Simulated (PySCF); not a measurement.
# C27H15P: NMR shifts, electronic excitations

Aim: compute the NMR shifts, electronic excitations of C27H15P (`c1ccc2c(c1)cc1cccc3c4pc5cccc6cccc(c4cc2c13)c65`).

Programs: PySCF 2.14.0, with routines of our own; each step states its level. All values are computed. Atoms count from 0.

## 1. The system as given

43 atoms, charge 0, multiplicity 1; geometry from: GFN2-xTB.

## 2. NMR shifts: GIAO KT2/pcSseg-1

The job: settings as JSON, then the geometry in Å.

```
{"job": {"kind": "nmr", "basis": "pcSseg-1", "pop": false, "xc": "KT2", "grid": 3}, "charge": 0, "multiplicity": 1}
C     -5.126966     2.302914    -1.514882
C     -3.859185     2.888710    -1.659627
C     -2.732082     2.225719    -1.255970
C     -2.794148     0.938246    -0.683022
C     -4.086985     0.348036    -0.538348
C     -5.234579     1.060802    -0.966401
C     -4.218664    -0.922141     0.020411
C     -3.112269    -1.652066     0.452102
C     -3.250586    -2.937815     1.017004
C     -2.144126    -3.629813     1.430931
C     -0.875361    -3.073633     1.299234
C     -0.674367    -1.812250     0.751592
C      0.658501    -1.249169     0.623587
P      1.960458    -2.235731     1.189046
C      3.383668    -1.214389     0.862378
C      4.595885    -1.784763     1.231369
C      5.799951    -1.116307     1.043009
C      5.787660     0.132457     0.481462
C      4.578128     0.746841     0.092895
C      4.603500     2.030778    -0.480700
C      3.433084     2.627420    -0.857534
C      2.218814     1.971559    -0.676786
C      2.118441     0.703167    -0.116983
C      0.807063     0.057324     0.049936
C     -0.337549     0.711032    -0.351156
C     -1.650186     0.200337    -0.244320
C     -1.812193    -1.081898     0.317131
C      3.334713     0.075225     0.278451
H     -6.004985     2.841823    -1.839514
H     -3.777987     3.874246    -2.095076
H     -1.780662     2.717381    -1.388041
H     -6.200573     0.590705    -0.845458
H     -5.205664    -1.352455     0.121780
H     -4.239432    -3.361117     1.115203
H     -2.245115    -4.614629     1.863739
H     -0.020747    -3.645029     1.635168
H      4.587327    -2.771843     1.673940
H      6.728948    -1.581908     1.338404
H      6.709515     0.674376     0.323962
H      5.553329     2.527283    -0.614846
H      3.436041     3.613182    -1.299602
H      1.340113     2.504187    -0.997772
H     -0.250020     1.690139    -0.783675
```

Level: GIAO KT2/pcSseg-1 NMR shielding, non-relativistic, gas phase.

Started as:

```sh
$ OMP_NUM_THREADS=2 python large_run.py task.json out
```

The driver reads the jobs from task.json and runs them one after another.

Output:

```text
start: PBE on a coarse grid of 37802 points
cycle   1  E = -1377.2489822971  dE =  5.016e+00  |g| = 8.779e-01  |ddm| = 8.922e+00
cycle   2  E = -1376.7957648425  dE =  4.532e-01  |g| = 1.409e+00  |ddm| = 3.768e+00
cycle   3  E = -1377.1690116276  dE = -3.732e-01  |g| = 7.933e-01  |ddm| = 3.301e+00
cycle   4  E = -1377.4632849850  dE = -2.943e-01  |g| = 1.852e-01  |ddm| = 1.679e+00
cycle   5  E = -1377.4650093089  dE = -1.724e-03  |g| = 1.735e-01  |ddm| = 6.184e-01
cycle   6  E = -1377.4746948819  dE = -9.686e-03  |g| = 7.216e-02  |ddm| = 3.548e-01
cycle   7  E = -1377.4759797716  dE = -1.285e-03  |g| = 3.319e-02  |ddm| = 1.529e-01
cycle   8  E = -1377.4763387929  dE = -3.590e-04  |g| = 1.698e-02  |ddm| = 7.968e-02
cycle   9  E = -1377.4764390412  dE = -1.002e-04  |g| = 2.939e-03  |ddm| = 2.851e-02
final grid: 486182 points
cycle  10  E = -1401.0524920073  dE = -6.524e-02  |g| = 1.530e-01  |ddm| = 1.747e+00
cycle  11  E = -1400.9954492200  dE =  5.704e-02  |g| = 3.538e-01  |ddm| = 8.352e-01
cycle  12  E = -1401.0016034904  dE = -6.154e-03  |g| = 3.168e-01  |ddm| = 1.275e+00
cycle  13  E = -1401.0542293366  dE = -5.263e-02  |g| = 6.520e-02  |ddm| = 6.422e-01
cycle  14  E = -1401.0552431601  dE = -1.014e-03  |g| = 3.562e-02  |ddm| = 1.513e-01
cycle  15  E = -1401.0555509172  dE = -3.078e-04  |g| = 1.889e-02  |ddm| = 7.592e-02
cycle  16  E = -1401.0556569378  dE = -1.060e-04  |g| = 7.121e-03  |ddm| = 3.653e-02
cycle  17  E = -1401.0556736759  dE = -1.674e-05  |g| = 2.458e-03  |ddm| = 1.184e-02
cycle  18  E = -1401.0556744003  dE = -7.243e-07  |g| = 7.743e-04  |ddm| = 4.101e-03
cycle  19  E = -1401.0556781851  dE = -3.785e-06  |g| = 3.861e-04  |ddm| = 1.636e-03
cycle  20  E = -1401.0556754313  dE =  2.754e-06  |g| = 1.307e-04  |ddm| = 8.661e-04
cycle  21  E = -1401.0556752017  dE =  2.296e-07  |g| = 4.569e-05  |ddm| = 4.498e-04
converged SCF energy = -1401.0556752017

GIAO shielding tensors (ppm)
atom      isotropic    diamagn.    paramagn.     s11        s22        s33       span
  0 C       63.667     256.196    -192.529    -34.868     54.423    171.446    206.314
  1 C       63.047     248.808    -185.762    -34.976     54.284    169.832    204.807
  2 C       68.919     255.826    -186.907    -27.032     57.876    175.914    202.945
  3 C       62.852     246.396    -183.544     -2.418     12.714    178.261    180.679
  4 C       58.376     253.442    -195.066    -10.567      1.997    183.698    194.265
  5 C       59.472     240.704    -181.232    -31.787     56.251    153.953    185.740
  6 C       61.761     249.906    -188.145     -8.428     56.152    137.558    145.986
  7 C       59.430     249.369    -189.939     -8.073      4.180    182.184    190.257
  8 C       59.580     247.968    -188.388    -30.159     53.506    155.392    185.550
  9 C       64.004     254.471    -190.466    -33.781     54.068    171.726    205.507
 10 C       71.303     251.401    -180.099    -21.054     67.272    167.690    188.744
 11 C       53.049     248.444    -195.395    -18.184     15.790    161.541    179.725
 12 C       17.319     265.278    -247.959   -125.503     22.375    155.086    280.589
 13 P      160.875     976.682    -815.807    -94.066    100.829    475.863    569.928
 14 C       44.692     268.134    -223.443    -28.547    -12.807    175.429    203.975
 15 C       56.486     243.739    -187.253    -34.377     51.251    152.584    186.960
 16 C       64.045     256.550    -192.505    -33.361     55.146    170.349    203.709
 17 C       59.520     242.556    -183.036    -27.008     55.023    150.546    177.554
 18 C       57.085     248.742    -191.657     -8.106     -1.720    181.083    189.189
 19 C       61.010     252.307    -191.297    -26.666     55.136    154.561    181.226
 20 C       63.197     251.033    -187.836    -36.876     56.158    170.310    207.186
 21 C       69.471     257.033    -187.562    -21.536     56.651    173.299    194.835
 22 C       57.620     248.472    -190.852    -20.649     29.766    163.742    184.391
 23 C       57.800     254.876    -197.076    -20.209     35.562    158.047    178.257
 24 C       77.052     268.098    -191.046      2.553     63.452    165.150    162.597
 25 C       61.415     252.425    -191.010      0.708     14.324    169.214    168.506
 26 C       65.840     245.951    -180.111      2.385     11.281    183.853    181.468
 27 C       63.854     245.215    -181.361      3.552      4.653    183.357    179.805
 28 H       24.234      25.075      -0.841     20.377     25.580     26.744      6.367
 29 H       24.164      30.047      -5.884     19.887     25.156     27.448      7.561
 30 H       23.357      39.450     -16.094     16.673     23.955     29.443     12.770
 31 H       24.003      28.989      -4.986     19.393     24.523     28.094      8.701
 32 H       24.047      35.223     -11.177     18.579     24.729     28.833     10.254
 33 H       24.011      30.954      -6.943     19.592     24.665     27.776      8.184
 34 H       24.184      27.758      -3.574     19.850     25.879     26.824      6.973
 35 H       21.443      36.406     -14.963     13.420     22.535     28.373     14.952
 36 H       24.019      32.771      -8.752     19.630     23.848     28.579      8.949
 37 H       24.338      25.271      -0.933     20.656     25.835     26.523      5.867
 38 H       24.224      28.144      -3.920     19.899     24.969     27.804      7.905
 39 H       24.176      30.755      -6.579     19.961     25.022     27.544      7.583
 40 H       24.135      29.891      -5.756     19.773     25.521     27.111      7.339
 41 H       23.276      40.311     -17.035     15.941     24.141     29.744     13.803
 42 H       23.281      42.486     -19.205     14.241     24.117     31.485     17.243
```

It took 51 s on 2 threads of AMD EPYC 7R43, shared host; peak memory 1.2 GiB.

The references, computed at this level on geometries of the same kind, shield at (ppm): 1H TMS 31.62, 13C TMS 185.6, 31P PH3 622.2. Their shielding less the atom's gives the shift. The references are single molecules in the gas phase, so shifts against H2O, NH3, PH3, H3PO4 or CFCl3 are not on the usual liquid scales and can be off by tens of ppm.

| atoms | environment | σ (ppm) | δ (ppm) |
| --- | --- | --- | --- |
| C12 | ring-fusion aromatic carbon | 17.3 | 168.3 |
| C14 | ring-fusion aromatic carbon | 44.7 | 140.9 |
| C11 | ring-fusion aromatic carbon | 53.0 | 132.5 |
| C15 | aromatic CH | 56.5 | 129.1 |
| C18 | ring-fusion aromatic carbon | 57.1 | 128.5 |
| C22 | ring-fusion aromatic carbon | 57.6 | 128.0 |
| C23 | ring-fusion aromatic carbon | 57.8 | 127.8 |
| C4 | ring-fusion aromatic carbon | 58.4 | 127.2 |
| C7 | ring-fusion aromatic carbon | 59.4 | 126.2 |
| C5 | aromatic CH | 59.5 | 126.1 |
| C17 | aromatic CH | 59.5 | 126.1 |
| C8 | aromatic CH | 59.6 | 126.0 |
| C19 | aromatic CH | 61.0 | 124.6 |
| C25 | ring-fusion aromatic carbon | 61.4 | 124.2 |
| C6 | aromatic CH | 61.8 | 123.8 |
| C3 | ring-fusion aromatic carbon | 62.9 | 122.7 |
| C1 | aromatic CH | 63.0 | 122.6 |
| C20 | aromatic CH | 63.2 | 122.4 |
| C0 | aromatic CH | 63.7 | 121.9 |
| C27 | ring-fusion aromatic carbon | 63.9 | 121.7 |
| C9 | aromatic CH | 64.0 | 121.6 |
| C16 | aromatic CH | 64.0 | 121.6 |
| C26 | ring-fusion aromatic carbon | 65.8 | 119.8 |
| C2 | aromatic CH | 68.9 | 116.7 |
| C21 | aromatic CH | 69.5 | 116.1 |
| C10 | aromatic CH | 71.3 | 114.3 |
| C24 | aromatic CH | 77.1 | 108.5 |
| H35 | hydrogen on an aromatic CH | 21.44 | 10.18 |
| H41 | hydrogen on an aromatic CH | 23.28 | 8.35 |
| H42 | hydrogen on an aromatic CH | 23.28 | 8.34 |
| H30 | hydrogen on an aromatic CH | 23.36 | 8.27 |
| H31 | hydrogen on an aromatic CH | 24.00 | 7.62 |
| H33 | hydrogen on an aromatic CH | 24.01 | 7.61 |
| H36 | hydrogen on an aromatic CH | 24.02 | 7.60 |
| H32 | hydrogen on an aromatic CH | 24.05 | 7.58 |
| H40 | hydrogen on an aromatic CH | 24.14 | 7.49 |
| H29 | hydrogen on an aromatic CH | 24.16 | 7.46 |
| H39 | hydrogen on an aromatic CH | 24.18 | 7.45 |
| H34 | hydrogen on an aromatic CH | 24.18 | 7.44 |
| H38 | hydrogen on an aromatic CH | 24.22 | 7.40 |

Ring of atoms C0, C1, C2, C3, C4, C5: NICS(0) -6.0, NICS(1) -9.2, NICS(1)zz -21.1 ppm (means of both faces).

Ring of atoms C3, C4, C6, C7, C25, C26: NICS(0) -4.6, NICS(1) -8.1, NICS(1)zz -16.4 ppm (means of both faces).

Ring of atoms C7, C8, C9, C10, C11, C26: NICS(0) -6.1, NICS(1) -9.4, NICS(1)zz -21.0 ppm (means of both faces).

## 3. Electronic excitations: TDDFT LDA/LANL2DZ

Settings changed since step 2:

```diff
@@ -1,2 +1,2 @@
-{"job": {"kind": "nmr", "basis": "pcSseg-1", "pop": false, "xc": "KT2", "grid": 3}, "charge": 0, "multiplicity": 1}
+{"job": {"kind": "uv", "basis": "LANL2DZ", "grid": 1, "kgrid": 0, "vcut": 2.5, "nstates": 5, "ntriplets": 0, "tda": false, "delta": [], "pop": false, "xc": "LDA", "scf": {"max_cycle": 3}}, "charge": 0, "multiplicity": 1}
 C     -5.126966     2.302914    -1.514882
```

Level: TDDFT LDA/LANL2DZ, vertical, gas phase, core orbitals frozen in the response, virtual orbitals cut by energy.

Output:

```text
final grid: 165914 points
cycle   1  E = -1032.6586733963  dE =  5.373e+00  |g| = 1.769e+00  |ddm| = 1.535e+01
cycle   2  E = -1002.2959425876  dE =  3.036e+01  |g| = 7.222e+00  |ddm| = 5.610e+02
cycle   3  E = -1033.2413968986  dE = -3.095e+01  |g| = 2.002e+00  |ddm| = 5.335e+02
SCF not converged, last energy = -1033.2413968986
```

It took 8.9 s on 2 threads of AMD EPYC 7R43, shared host; peak memory 1 GiB.

Why it failed: The cap of 3 cycles ended the SCF at a gradient of 2.0e+00. The remedy is to raise the cap. Numbers printed on the way are no properties of the molecule.

## 4. Electronic excitations: TDDFT BP86/def2-SVP

Settings changed since step 3:

```diff
@@ -1,2 +1,2 @@
-{"job": {"kind": "uv", "basis": "LANL2DZ", "grid": 1, "kgrid": 0, "vcut": 2.5, "nstates": 5, "ntriplets": 0, "tda": false, "delta": [], "pop": false, "xc": "LDA", "scf": {"max_cycle": 3}}, "charge": 0, "multiplicity": 1}
+{"job": {"kind": "uv", "basis": "def2-SVP", "grid": 3, "kgrid": 0, "vcut": 1.0, "nstates": 5, "ntriplets": 0, "tda": false, "delta": [], "pop": false, "xc": "BP86"}, "charge": 0, "multiplicity": 1}
 C     -5.126966     2.302914    -1.514882
```

Method: TDDFT BP86/def2-SVP, vertical, gas phase, core orbitals frozen in the response, virtual orbitals cut by energy.

Output:

```text
start: PBE on a coarse grid of 37802 points
cycle   1  E = -1376.5209152806  dE =  4.761e+00  |g| = 8.147e-01  |ddm| = 1.055e+01
cycle   2  E = -1376.0930975363  dE =  4.278e-01  |g| = 1.324e+00  |ddm| = 3.349e+00
cycle   3  E = -1376.4375636100  dE = -3.445e-01  |g| = 7.642e-01  |ddm| = 3.145e+00
cycle   4  E = -1376.7170474147  dE = -2.795e-01  |g| = 1.877e-01  |ddm| = 1.773e+00
cycle   5  E = -1376.7204343936  dE = -3.387e-03  |g| = 1.683e-01  |ddm| = 6.626e-01
cycle   6  E = -1376.7298479159  dE = -9.414e-03  |g| = 6.997e-02  |ddm| = 3.687e-01
cycle   7  E = -1376.7310093135  dE = -1.161e-03  |g| = 3.239e-02  |ddm| = 1.540e-01
cycle   8  E = -1376.7313803030  dE = -3.710e-04  |g| = 1.626e-02  |ddm| = 8.397e-02
cycle   9  E = -1376.7314788367  dE = -9.853e-05  |g| = 2.824e-03  |ddm| = 2.716e-02
final grid: 486182 points
cycle  10  E = -1378.4704382188  dE = -3.862e-04  |g| = 2.754e-02  |ddm| = 4.692e-01
cycle  11  E = -1378.4687741147  dE =  1.664e-03  |g| = 6.900e-02  |ddm| = 1.686e-01
cycle  12  E = -1378.4691857816  dE = -4.117e-04  |g| = 5.336e-02  |ddm| = 2.191e-01
cycle  13  E = -1378.4705896178  dE = -1.404e-03  |g| = 1.560e-02  |ddm| = 1.334e-01
cycle  14  E = -1378.4706767670  dE = -8.715e-05  |g| = 2.922e-03  |ddm| = 2.967e-02
cycle  15  E = -1378.4706806863  dE = -3.919e-06  |g| = 1.019e-03  |ddm| = 6.610e-03
cycle  16  E = -1378.4706824397  dE = -1.753e-06  |g| = 6.049e-04  |ddm| = 2.193e-03
cycle  17  E = -1378.4706818403  dE =  5.994e-07  |g| = 1.083e-04  |ddm| = 9.310e-04
cycle  18  E = -1378.4706811479  dE =  6.924e-07  |g| = 6.379e-05  |ddm| = 2.804e-04
converged SCF energy = -1378.4706811479

Static polarisability (au): isotropic 444.473, principal 115.279 410.139 807.999

Singlet excitations
state   eV       nm        f      main configurations
  1   1.4520    853.9   0.29429   H->L 0.97
  2   2.1856    567.3   0.00957   H->L+1 0.60, H-1->L 0.39
  3   2.3698    523.2   0.00410   H->L+2 0.71, H-2->L 0.26
  4   2.6921    460.5   0.01040   H-1->L 0.54, H->L+1 0.31
  5   2.7611    449.0   0.00092   H-2->L 0.64, H->L+2 0.19
```

Wall time 34 s (2 threads of AMD EPYC 7R43, shared host); peak memory 1.1 GiB.

Frontier orbitals and where they lie:

| orbital | eV | atoms |
| --- | --- | --- |
| HOMO−4 | -6.38 | C26 15 %, C4 13 %, C3 12 % |
| HOMO−3 | -6.34 | P13 65 %, C14 8 %, C12 7 % |
| HOMO−2 | -6.02 | C12 12 %, C2 11 %, C5 11 % |
| HOMO−1 | -5.78 | C24 11 %, C22 11 %, C19 10 % |
| HOMO | -4.31 | P13 18 %, C6 11 %, C10 7 % |
| LUMO | -3.56 | P13 19 %, C6 11 %, C10 8 % |
| LUMO+1 | -2.18 | C22 13 %, C19 12 %, C24 9 % |
| LUMO+2 | -2.01 | C12 14 %, C2 11 %, C5 10 % |
| LUMO+3 | -1.46 | C26 14 %, C9 12 %, C4 8 % |

With each of the 5 states as a Gaussian band of 0.4 eV half-width at 1/e, the curve within the window shown has maxima at 853 nm (ε 12,000) L/(mol cm). Beyond the last state computed it falls off for lack of states. The curve at chosen wavelengths:

nm, ε (L/mol/cm) and a bar:
```
      405        213 
      447        546 #
      489        716 #
      531        795 #
      573       1094 ##
      615       2058 #####
      657       3919 ##########
      699       6396 ################
      741       8862 ######################
      783      10741 ###########################
      825      11748 ##############################
      867      11891 ##############################
      909      11358 #############################
      951      10388 ##########################
      993       9201 #######################
     1035       7960 ####################
     1077       6769 #################
     1119       5687 ##############
     1161       4739 ############
     1203       3928 ##########
     1245       3246 ########
     1287       2679 ######
     1329       2211 #####
     1371       1828 ####
     1413       1514 ###
     1455       1257 ###
```

Further results of this job:

| property | computed |
| --- | --- |
| dipole moment (D) | 1.50 |
| polarisability (Å³) | 65.86 |
| HOMO–LUMO gap (eV) | 0.75 |
| −ε(HOMO) (eV) | 4.31 |

## 5. NMR shifts: GIAO mPW1PW91/pcSseg-1

Settings changed since step 4:

```diff
@@ -1,2 +1,2 @@
-{"job": {"kind": "uv", "basis": "def2-SVP", "grid": 3, "kgrid": 0, "vcut": 1.0, "nstates": 5, "ntriplets": 0, "tda": false, "delta": [], "pop": false, "xc": "BP86"}, "charge": 0, "multiplicity": 1}
+{"job": {"kind": "nmr", "basis": "pcSseg-1", "pop": false, "xc": "mPW1PW91", "scf": {"guess": "atom"}}, "charge": 0, "multiplicity": 1}
 C     -5.126966     2.302914    -1.514882
```

Level: GIAO mPW1PW91/pcSseg-1 NMR shielding, non-relativistic, gas phase.

Output:

```text
final grid: 350260 points
cycle   1  E = -1377.8692518400  dE =  1.171e+01  |g| = 1.898e+00  |ddm| = 9.703e+00
cycle   2  E = -1377.1060971777  dE =  7.632e-01  |g| = 2.393e+00  |ddm| = 6.766e+00
cycle   3  E = -1378.5770286716  dE = -1.471e+00  |g| = 8.934e-01  |ddm| = 5.247e+00
cycle   4  E = -1378.8130159561  dE = -2.360e-01  |g| = 5.129e-01  |ddm| = 2.292e+00
cycle   5  E = -1378.9095749248  dE = -9.656e-02  |g| = 1.835e-01  |ddm| = 1.060e+00
cycle   6  E = -1378.9182580557  dE = -8.683e-03  |g| = 7.800e-02  |ddm| = 3.826e-01
cycle   7  E = -1378.9197490474  dE = -1.491e-03  |g| = 3.812e-02  |ddm| = 1.410e-01
cycle   8  E = -1378.9201625004  dE = -4.135e-04  |g| = 1.020e-02  |ddm| = 6.493e-02
cycle   9  E = -1378.9201951846  dE = -3.268e-05  |g| = 5.147e-03  |ddm| = 2.144e-02
cycle  10  E = -1378.9202046629  dE = -9.478e-06  |g| = 1.749e-03  |ddm| = 1.063e-02
cycle  11  E = -1378.9202056299  dE = -9.670e-07  |g| = 1.032e-03  |ddm| = 4.210e-03
cycle  12  E = -1378.9202074640  dE = -1.834e-06  |g| = 3.306e-04  |ddm| = 2.553e-03
cycle  13  E = -1378.9202068395  dE =  6.245e-07  |g| = 2.913e-04  |ddm| = 8.777e-04
cycle  14  E = -1378.9202075956  dE = -7.561e-07  |g| = 1.230e-04  |ddm| = 7.650e-04
cycle  15  E = -1378.9202070998  dE =  4.959e-07  |g| = 4.357e-05  |ddm| = 4.163e-04
converged SCF energy = -1378.9202070998

GIAO shielding tensors (ppm)
atom      isotropic    diamagn.    paramagn.     s11        s22        s33       span
  0 C       54.254     256.024    -201.770    -55.063     42.808    175.017    230.079
  1 C       53.224     249.330    -196.106    -55.738     42.101    173.309    229.047
  2 C       58.522     253.760    -195.238    -47.764     45.769    177.561    225.326
  3 C       53.243     247.660    -194.417    -17.930     -5.749    183.407    201.337
  4 C       48.844     254.874    -206.030    -29.528    -12.573    188.632    218.159
  5 C       49.392     240.968    -191.575    -53.054     44.019    157.212    210.267
  6 C       51.465     248.787    -197.322    -29.377     42.278    141.496    170.873
  7 C       49.957     251.588    -201.631    -26.523    -10.722    187.116    213.639
  8 C       49.372     247.449    -198.077    -51.446     40.954    158.609    210.056
  9 C       54.211     254.286    -200.075    -54.506     42.160    174.981    229.487
 10 C       61.434     251.200    -189.766    -40.827     55.121    170.008    210.835
 11 C       43.524     248.831    -205.307    -38.365      4.046    164.892    203.257
 12 C        0.902     264.316    -263.414   -167.864     11.754    158.815    326.678
 13 P      107.028     973.067    -866.039   -198.275     60.822    458.537    656.812
 14 C       35.474     266.631    -231.157    -43.646    -30.103    180.170    223.816
 15 C       46.268     243.798    -197.530    -56.380     37.677    157.508    213.888
 16 C       54.577     256.486    -201.910    -53.809     42.978    174.561    228.370
 17 C       49.301     242.819    -193.519    -48.699     42.016    154.586    203.285
 18 C       47.257     251.014    -203.757    -25.521    -18.832    186.124    211.645
 19 C       50.905     251.960    -201.055    -47.720     42.449    157.985    205.705
 20 C       53.571     251.072    -197.501    -57.334     44.158    173.888    231.222
 21 C       58.891     255.429    -196.538    -41.563     43.184    175.050    216.613
 22 C       47.943     248.343    -200.401    -41.841     18.531    167.139    208.980
 23 C       48.324     254.540    -206.216    -41.921     27.156    159.738    201.660
 24 C       66.173     265.296    -199.123    -17.282     51.010    164.789    182.071
 25 C       52.301     251.530    -199.229    -14.793     -1.486    173.183    187.976
 26 C       56.011     247.068    -191.057    -16.476     -4.571    189.081    205.556
 27 C       53.824     245.509    -191.686    -13.963    -12.516    187.950    201.913
 28 H       23.999      25.427      -1.428     19.904     25.107     26.987      7.083
 29 H       23.911      30.003      -6.092     19.405     24.635     27.693      8.288
 30 H       23.040      37.607     -14.566     16.035     23.389     29.697     13.661
 31 H       23.662      28.917      -5.255     18.646     23.975     28.365      9.720
 32 H       23.602      35.472     -11.871     17.539     24.146     29.120     11.580
 33 H       23.689      31.163      -7.474     18.878     24.124     28.065      9.187
 34 H       23.939      28.092      -4.153     19.415     25.300     27.101      7.686
 35 H       21.141      35.848     -14.707     13.000     22.030     28.392     15.393
 36 H       23.708      32.388      -8.680     18.994     23.263     28.866      9.871
 37 H       24.071      25.606      -1.534     20.158     25.250     26.806      6.648
 38 H       23.900      28.307      -4.406     19.223     24.388     28.090      8.867
 39 H       23.857      31.249      -7.391     19.274     24.457     27.841      8.567
 40 H       23.876      29.845      -5.969     19.314     24.948     27.367      8.053
 41 H       22.946      38.800     -15.854     15.355     23.651     29.832     14.477
 42 H       22.893      41.124     -18.231     13.545     23.565     31.569     18.023
```

Run time: 1.8 min. Hardware: 2 threads of AMD EPYC 7R43, shared host; peak memory 2 GiB.

(Part 1 of 2 ends here.)
